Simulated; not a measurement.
# GaPt2: the cost of one run

Method: DFT PBEsol, scalar-relativistic, plane waves, PAW.

1 further run of the same task is left out (set aside as unsound or not needed). Runs told in other sessions of the task aren't counted.

## 1. The starting structure

The structure is orthorhombic, space group Pnnm (No. 58). The conventional cell has a = 4.701 Å, b = 5.081 Å, c = 3.117 Å, α = 90.00°, β = 90.00°, γ = 90.00°. B (site symmetry 2/m) has 6 Pd at 2.10 to 2.12 Å in its first shell of neighbours. Around Pd (site symmetry m) lie 3 B at 2.10 to 2.12 Å.

Coordinates:

```cif
data_structure
_symmetry_space_group_name_H-M 'Pnnm'
_symmetry_Int_Tables_number 58
_cell_length_a 4.7010
_cell_length_b 5.0815
_cell_length_c 3.1168
_cell_angle_alpha 90.000
_cell_angle_beta 90.000
_cell_angle_gamma 90.000
_cell_volume 74.45
loop_
_atom_site_label
_atom_site_type_symbol
_atom_site_symmetry_multiplicity
_atom_site_Wyckoff_symbol
_atom_site_fract_x
_atom_site_fract_y
_atom_site_fract_z
_atom_site_occupancy
B1 B 2 a 0.00000 0.00000 0.00000 1
Pd1 Pd 4 g 0.25272 0.34459 0.00000 1
```

It is the result of an earlier relaxation at this level (volume 12.41 Å³/atom; gap on the mesh: none (metal)).

## 2. Swap B → Ga, Pd → Pt

The start of GaPt2: fractional positions of relaxed BPd2, cell scaled by 1.058, a guess from tabulated radii.

## 3. Probe: one point at the start (GaPt2)

input.yaml reads:

```yaml
crystal:
  lattice:
    - [4.9743943516, 0.0, 0.0]
    - [0.0, 5.3770475038, 0.0]
    - [0.0, 0.0, 3.2980907282]
  atoms:
    - { symbol: Ga, position: [0.0, 0.0, 0.0] }
    - { symbol: Ga, position: [0.5, 0.5, 0.5] }
    - { symbol: Pt, position: [0.2527230714, 0.3445926513, 0.0] }
    - { symbol: Pt, position: [0.7472769286, 0.6554073487, 0.0] }
    - { symbol: Pt, position: [0.7527230714, 0.1554073487, 0.5] }
    - { symbol: Pt, position: [0.2472769286, 0.8445926513, 0.5] }
basis:
  ecutwfc: 420
kpoints:
  mp_grid: { grid: [4, 4, 6] }
hamiltonian:
  xc: pbesol
scf:
  occupations: { method: gaussian, width: 0.1 }
output:
  forces: true
  stress: true
  eigenvalues: true
```

Launch:

```
$ dft run input.yaml --threads 1 --pin off --max-ram 2560MiB --backend cpu --events-out ev --progress --plain --runs-dir out
```

Q: Estimate wall time and peak memory on 1 thread of Arm Neoverse V1, shared host.

About 10 s, with a peak of 0.43 GiB.
